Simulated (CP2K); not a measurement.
# CH7AlClNSi (SMILES N[CH2][AlH][SiH2]Cl): PM6

Aim: the energy change on altering one bond length of CH7AlClNSi at PM6, from 2 runs. 

The results are computed with CP2K 2026.2.

2 further runs of the same task are left out: 2 set aside as unsound or not needed.

**1. The molecule**

The species is CH7AlClNSi (12 atoms), meant as a singlet with charge 0. SMILES: `N[CH2][AlH][SiH2]Cl`. Geometry: a rough force-field guess. This is one conformer, not always the lowest.

Bond lengths: N1–C2 1.456 Å, C2–Al3 1.974 Å, Al3–Si4 2.324 Å, Si4–Cl5 2.076 Å, N1–H6 1.120 Å, N1–H7 1.055 Å, C2–H8 1.067 Å, C2–H9 1.104 Å, Al3–H10 1.637 Å, Si4–H11 1.551 Å, Si4–H12 1.472 Å. Some angles: N1–C2–Al3 108.0°, C2–Al3–Si4 122.8°, Al3–Si4–Cl5 111.9°, N1–C2–H8 111.9°, N1–C2–H9 109.3°, Al3–C2–H8 107.1°, Al3–C2–H9 110.4°, C2–N1–H6 104.1°, C2–N1–H7 109.1°, C2–Al3–H10 119.5°.

**2. A single-point energy at PM6**

File mol.inp:

```
&GLOBAL
   PROJECT_NAME mol
   RUN_TYPE ENERGY
   PRINT_LEVEL MEDIUM
&END

&FORCE_EVAL
   METHOD QS
   &DFT
      &QS
         METHOD PM6
         EPS_DEFAULT 1.0E-10
         &SE
            &COULOMB
               CUTOFF [angstrom] 50
               RC_RANGE [angstrom] 0
            &END
            &EXCHANGE
               CUTOFF [angstrom] 50
               RC_RANGE [angstrom] 0
            &END
         &END
      &END
      ! no periodic images
      &POISSON
         PERIODIC NONE
         POISSON_SOLVER ANALYTIC
      &END
      &SCF
         SCF_GUESS ATOMIC
         EPS_SCF 1.0E-07
         MAX_SCF 30
         &OT
            MINIMIZER DIIS
            PRECONDITIONER FULL_ALL
         &END
         &OUTER_SCF
            EPS_SCF 1.0E-07
            MAX_SCF 5
         &END
      &END
      &PRINT
         &MOMENTS
            PERIODIC F
            REFERENCE COM
            MAX_MOMENT 1
         &END
         &MO_CUBES
            NLUMO 5
            NHOMO -1
            WRITE_CUBE F
         &END
         &HIRSHFELD OFF
         &END
      &END
   &END
   ! atoms, cell and kinds
   &SUBSYS
      &CELL
         ABC 11.9 13.6 12.4
         PERIODIC NONE
      &END
      &COORD
         N     -0.600300     1.634000     1.530900
         C     -0.601000     1.238200     0.129300
         Al     0.816500    -0.112400    -0.123800
         Si     0.380500    -2.274000    -0.858800
         Cl     1.304100    -2.677300    -2.673700
         H     -1.472800     2.330500     1.618900
         H      0.226400     2.263400     1.712100
         H     -1.523200     0.782700    -0.154900
         H     -0.405300     2.123600    -0.499600
         H      2.368800     0.272800     0.226400
         H     -1.155900    -2.376200    -1.045900
         H      0.739300    -3.260600     0.173000
      &END
      &TOPOLOGY
         &CENTER_COORDINATES
         &END
      &END
   &END
&END
```

Run with:

```
$ OMP_NUM_THREADS=1 cp2k.psmp -i mol.inp > mol.out 2>&1
```

Standard output (excerpt; [...] marks lines left out):

```text
CP2K| version string:                                       CP2K version 2026.2
[...]
 GLOBAL| Method name                                                        CP2K
[...]
 GLOBAL| Run type                                                         ENERGY
[...]
                             - Atoms:                                         12
[...]
                             - Spherical basis functions:                     42
[...]
 Number of electrons:                                                         30
[...]
     1 OT DIIS     0.15E+00    0.0     0.24906768       -22.6089754678 -2.26E+01
[...]
    10 OT DIIS     0.15E+00    0.0     0.00000007       -28.6063826717 -1.88E-12
  *** SCF run converged in    10 steps ***
  Core-core repulsion energy [eV]:                           1686.44134011886013
  Core Hamiltonian energy [eV]:                             -1221.91058246076568
  Two-electron integral energy [eV]:                        -2485.90003456951490
  Electronic energy [eV]:                                   -2464.86059974552336
  Total energy [eV]:                                         -778.41925962666301
  Atomic reference energy [eV]:                               775.81190077895042
  Heat of formation [kcal/mol]:                               -60.12712818646324
[...]
 SE_DIPOLE| Moment [Debye]          0.53654187      -1.69320457       0.22162284
 SE_DIPOLE| Derivative [a.u.]       0.00000000       0.00000000       0.00000000
 *** WARNING in qs_scf_post_se.F:140 :: Printing of MO cube files not ***
 *** implemented for Semi-Empirical method.                           ***
 ENERGY| Total FORCE_EVAL ( QS ) energy [hartree]            -28.606382671681402
[...]
```

Wall time 1.5 s (1 thread of Intel Xeon Platinum 8488C (Sapphire Rapids), shared host); peak memory 0.19 GiB.

**3. The distorted shape**

File qs.inp:

```
&GLOBAL
 PROJECT qs
 RUN_TYPE ENERGY
 PRINT_LEVEL MEDIUM
&END GLOBAL

&FORCE_EVAL
 METHOD QS
 &DFT
  CHARGE 0
  MULTIPLICITY 1
  &QS
   METHOD PM6
   EPS_DEFAULT 1.0E-10
   &SE
    &COULOMB
     CUTOFF [angstrom] 50
     RC_RANGE [angstrom] 0
    &END COULOMB
    &EXCHANGE
     CUTOFF [angstrom] 50
     RC_RANGE [angstrom] 0
    &END EXCHANGE
   &END SE
  &END QS
  &POISSON
   PERIODIC NONE
   POISSON_SOLVER ANALYTIC
  &END POISSON
  &SCF
   SCF_GUESS ATOMIC
   EPS_SCF 1.0E-07
   MAX_SCF 30
   &OT ON
    MINIMIZER DIIS
    PRECONDITIONER FULL_ALL
   &END OT
   &OUTER_SCF
    EPS_SCF 1.0E-07
    MAX_SCF 5
   &END OUTER_SCF
  &END SCF
  &PRINT
   &MOMENTS
    PERIODIC F
    REFERENCE COM
    MAX_MOMENT 1
   &END MOMENTS
   &MO_CUBES
    NLUMO 5
    NHOMO -1
    WRITE_CUBE F
   &END MO_CUBES
   &HIRSHFELD OFF
   &END HIRSHFELD
  &END PRINT
 &END DFT
 &SUBSYS
  &CELL
   ABC [angstrom] 11.9 13.6 12.4
   PERIODIC NONE
  &END CELL
  &COORD
   N     -0.682986     1.571048     1.512777
   C     -0.683686     1.175248     0.111177
   Al     0.733814    -0.175352    -0.141923
   Si     0.297814    -2.336952    -0.876923
   Cl     1.221414    -2.740252    -2.691823
   H     -1.555486     2.267548     1.600777
   H      0.226400     2.263400     1.712100
   H     -1.605886     0.719748    -0.173023
   H     -0.487986     2.060648    -0.517723
   H      2.286114     0.209848     0.208277
   H     -1.238586    -2.439152    -1.064023
   H      0.656614    -3.323552     0.154877
  &END COORD
  &TOPOLOGY
   &CENTER_COORDINATES
   &END CENTER_COORDINATES
  &END TOPOLOGY
 &END SUBSYS
&END FORCE_EVAL
```

Run with:

```
$ OMP_NUM_THREADS=1 cp2k.psmp -i qs.inp > qs.out 2>&1
```

Standard output (excerpt; [...] marks lines left out):

```text
CP2K| version string:                                       CP2K version 2026.2
[...]
 GLOBAL| Method name                                                        CP2K
[...]
 GLOBAL| Run type                                                         ENERGY
[...]
                             - Atoms:                                         12
[...]
                             - Spherical basis functions:                     42
[...]
 Number of electrons:                                                         30
[...]
     1 OT DIIS     0.15E+00    0.0     0.24779020       -22.6620105711 -2.27E+01
[...]
    10 OT DIIS     0.15E+00    0.0     0.00000007       -28.5984091725 -1.88E-12
  *** SCF run converged in    10 steps ***
  Core-core repulsion energy [eV]:                           1681.08560532318370
  Core Hamiltonian energy [eV]:                             -1220.85163150990456
  Two-electron integral energy [eV]:                        -2476.87252698412885
  Electronic energy [eV]:                                   -2459.28789500196899
  Total energy [eV]:                                         -778.20228967878541
  Atomic reference energy [eV]:                               775.81190077895042
  Heat of formation [kcal/mol]:                               -55.12368192892389
[...]
 SE_DIPOLE| Moment [Debye]          0.48243092      -1.77077720       0.20718950
 SE_DIPOLE| Derivative [a.u.]       0.00000000       0.00000000       0.00000000
 *** WARNING in qs_scf_post_se.F:140 :: Printing of MO cube files not ***
 *** implemented for Semi-Empirical method.                           ***
 ENERGY| Total FORCE_EVAL ( QS ) energy [hartree]            -28.598409172464258
[...]
```

Run time: 1.4 s. Hardware: 1 thread of Intel Xeon Platinum 8488C (Sapphire Rapids), shared host; peak memory 0.18 GiB.

**4. Summary of results**

At PM6:

| quantity | value |
| --- | --- |
| first shape: total energy | -28.60638 Eh |
| first shape: dipole moment | 1.79 D |
| first shape: heat of formation | -60.1 kcal/mol |
| distorted shape: total energy | -28.59841 Eh |
| distorted shape: dipole moment | 1.85 D |
| distorted shape: heat of formation | -55.1 kcal/mol |
| energy change with the N1–H7 bond stretched from 1.055 to 1.160 Å | 0.217 eV |

In words: With the N1–H7 bond stretched from 1.055 to 1.160 Å the energy rises by 0.22 eV (20.9 kJ/mol). The first shape isn't relaxed at this level, so the change isn't measured from a minimum.
